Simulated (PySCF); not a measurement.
**SnH3 (SMILES [SnH3]) at 4 levels**

We compute a comparison of 4 runs (U-r2SCAN/SBKJC, U-wB97X-V/SBKJC, UPBE/SBKJC, UCCSDT/SBKJC) of SnH3. The job is set up through a Python script.

Program for the calculation: PySCF 2.14.0.

2 further runs of the same task are left out: 2 set aside as unsound or not needed.

### 1 Starting point

SnH3 has 4 atoms, charge 0, and is taken as a doublet. SMILES: `[SnH3]`. The Sn1–H3 distance was set to 3.087 Å, away from the relaxed value. At this shape a bond of the SMILES string is far longer than usual.

Bond lengths: Sn1–H2 1.715 Å, Sn1–H4 1.715 Å. Angles: H2–Sn1–H4 109.6°.

### 2 The energy at U-r2SCAN/SBKJC (core potential) (run 1)

Input file mol.xyz:

```xyz
4

Sn     1.404353     0.556875    -0.437859
H      2.179353     0.779475     1.075541
H     -1.125000    -1.172200    -0.064000
H      0.969253     2.080975    -1.092459
```

Input file run.py:

```python
from pyscf import gto, dft

system = gto.M(
    atom='mol.xyz',
    spin=1,
    charge=0,
    ecp={'Sn': 'sbkjc'},
    basis='sbkjc',
    max_memory=1860,
    verbose=3,
)

myscf = dft.UKS(system)
myscf.xc = 'r2scan'
myscf.grids.level = 5
myscf.conv_tol = 1e-10
myscf.kernel()
if not myscf.converged:
    myscf = myscf.newton().run(myscf.mo_coeff, myscf.mo_occ)

etot = myscf.e_tot
print('E(%s) = %.9f' % ('R2SCAN', etot))
```

The run is started by

```console
$ OMP_NUM_THREADS=1 python run.py
```

Output:

```text
WARN: HOMO -0.159604776823195 >= LUMO -0.159604776823194

converged SCF energy = -5.03971986812197  <S^2> = 1.0126339  2S+1 = 2.2473397
E(R2SCAN) = -5.039719868
```

Wall time 4.8 s (1 thread of Arm Neoverse V1, shared host); peak memory 0.19 GiB.

### 3 The energy at U-wB97X-V/SBKJC (core potential) (run 2)

Input file input.xyz:

```xyz
4
H3Sn
Sn     1.404353     0.556875    -0.437859
H      2.179353     0.779475     1.075541
H     -1.125000    -1.172200    -0.064000
H      0.969253     2.080975    -1.092459
```

Input file calc.py:

```python
from pyscf import gto, dft

mol = gto.M(
    atom='input.xyz',
    basis='sbkjc',
    spin=1,
    ecp={'Sn': 'sbkjc'},
    verbose=4,
    max_memory=1860,
)

ks = dft.UKS(mol, xc='wb97x-v')
ks.grids.level = 5
ks.nlcgrids.level = 1
ks.conv_tol = 1e-10
ks.kernel()
if not ks.converged:
    ks = ks.newton().run(ks.mo_coeff, ks.mo_occ)

etot = ks.e_tot
print('E = %.10f Eh' % etot)
```

The run is started by

```console
$ OMP_NUM_THREADS=1 python calc.py
```

Output:

```text
PySCF version 2.14.0

[INPUT] num. atoms = 4
[INPUT] num. electrons = 7
[INPUT] charge = 0
[INPUT] spin (= nelec alpha-beta = 2S) = 1
[INPUT] symmetry False subgroup None
[INPUT] Mole.unit = angstrom
[INPUT] Symbol           X                Y                Z      unit          X                Y                Z       unit  Magmom
[INPUT]  1 Sn     1.404353000000   0.556875000000  -0.437859000000 AA    2.653842552211   1.052341235617  -0.827433591176 Bohr   0.0
[INPUT]  2 H      2.179353000000   0.779475000000   1.075541000000 AA    4.118380298749   1.472994270945   2.032477925741 Bohr   0.0
[INPUT]  3 H     -1.125000000000  -1.172200000000  -0.064000000000 AA   -2.125941890136  -2.215136963215  -0.120942471972 Bohr   0.0
[INPUT]  4 H      0.969253000000   2.080975000000  -1.092459000000 AA    1.831622715413   3.932472822067  -2.064448312316 Bohr   0.0

nuclear repulsion = 3.60762974968399
number of shells = 10
number of NR pGTOs = 29
number of NR cGTOs = 14
basis = sbkjc
ecp = {'Sn': 'sbkjc'}

[... 106 lines left out ...]
converged SCF energy = -5.02116369314805  <S^2> = 0.94551898  2S+1 = 2.1867958
E = -5.0211636931 Eh
```

Wall time 19 s (1 thread of Arm Neoverse V1, shared host); peak memory 0.17 GiB.

Run 3 isn't shown in full; the table further down has it.

### 4 A single-point energy at UCCSDT/SBKJC (core potential) (run 4)

Input file run.py:

```python
from pyscf import gto, cc

system = gto.M(
    atom='''
Sn     2.653843     1.052341    -0.827434
H      4.118380     1.472994     2.032478
H     -2.125942    -2.215137    -0.120942
H      1.831623     3.932473    -2.064448
''',
    ecp={'Sn': 'sbkjc'},
    unit='bohr',
    verbose=3,
    spin=1,
    max_memory=1860,
    basis='sbkjc',
)

mf = system.UHF()
mf.conv_tol = 1e-10
mf.kernel()
if not mf.converged:
    mf = mf.newton().run(mf.mo_coeff, mf.mo_occ)

mycc = cc.CCSDT(mf)
mycc.kernel()
e_tot = mycc.e_tot
print('E = %.10f Eh' % e_tot)
```

The run is started by

```console
$ OMP_NUM_THREADS=1 python run.py
```

Output:

```text
converged SCF energy = -4.87450832620972  <S^2> = 1.1279877  2S+1 = 2.3477544
_make_eris_incore_UCCSDT

WARN: A large `blksize_v_aaa` is being used, which may cause large memory consumption
      for storing contraction intermediates. If memory is sufficient, consider using
      `pyscf.cc.uccsdt_highm.UCCSDT` instead.

WARN: A large `blksize_v_aab` is being used, which may cause large memory consumption
      for storing contraction intermediates. If memory is sufficient, consider using
      `pyscf.cc.uccsdt_highm.UCCSDT` instead.

UCCSDT converged
E(UCCSDT) = -4.930667000200713   E_corr = -0.05615867399099223
E_corr(same-spin) = -0.00184227478730266
E_corr(oppo-spin) = -0.0543163992036896
E = -4.9306670002 Eh
```

Wall time 3.3 s (1 thread of Arm Neoverse V1, shared host); peak memory 0.12 GiB.

### 5 Overview of the runs

| run | level | nlc grid | integration grid | energy (Eh) | dipole moment (D) of the reference | HOMO energy (eV) | LUMO energy (eV) | wall time |
| --- | --- | --- | --- | --- | --- | --- | --- | --- |
| 1 | U-r2SCAN/SBKJC (core potential) | – | 5 | -5.039720 | 1.44 | -5.63 | -3.67 | 4.8 s |
| 2 | U-wB97X-V/SBKJC (core potential) | 1 | 5 | -5.021164 | 1.37 | -8.15 | -1.36 | 19 s |
| 3 | UPBE/SBKJC (core potential) | – | 5 | -5.036722 | 1.48 | -5.36 | -4.03 | 4.2 s |
| 4 | UCCSDT/SBKJC (core potential) | – | – | -4.930667 | 0.89 | -8.27 | -0.10 | 3.3 s |

### 6 What came out

```
                                                         quantity        value
                                              run 4: total energy  -4.93067 Eh
                      run 4: dipole moment (Hartree–Fock density)       0.89 D
run 4: HOMO energy (Hartree–Fock orbitals) (highest over α and β)     -8.27 eV
 run 4: LUMO energy (Hartree–Fock orbitals) (lowest over α and β)     -0.10 eV
                                        run 4: correlation energy    -56.2 mEh
                         run 4: ⟨S²⟩ of the reference determinant        1.128
                                             run 4: T1 diagnostic        0.059
```

In words: Over runs 1, 2, 3 the dipole moment (its size) runs from 1.37 D (U-wB97X-V/SBKJC) to 1.48 D (UPBE/SBKJC). Totals of different functionals can't be ranked against each other. Spin contamination of the reference: run 4 ⟨S²⟩ = 1.13, run 1 ⟨S²⟩ = 1.01, run 2 ⟨S²⟩ = 0.95, run 3 ⟨S²⟩ = 0.92. All runs together took 31 s, the longest 19 s.
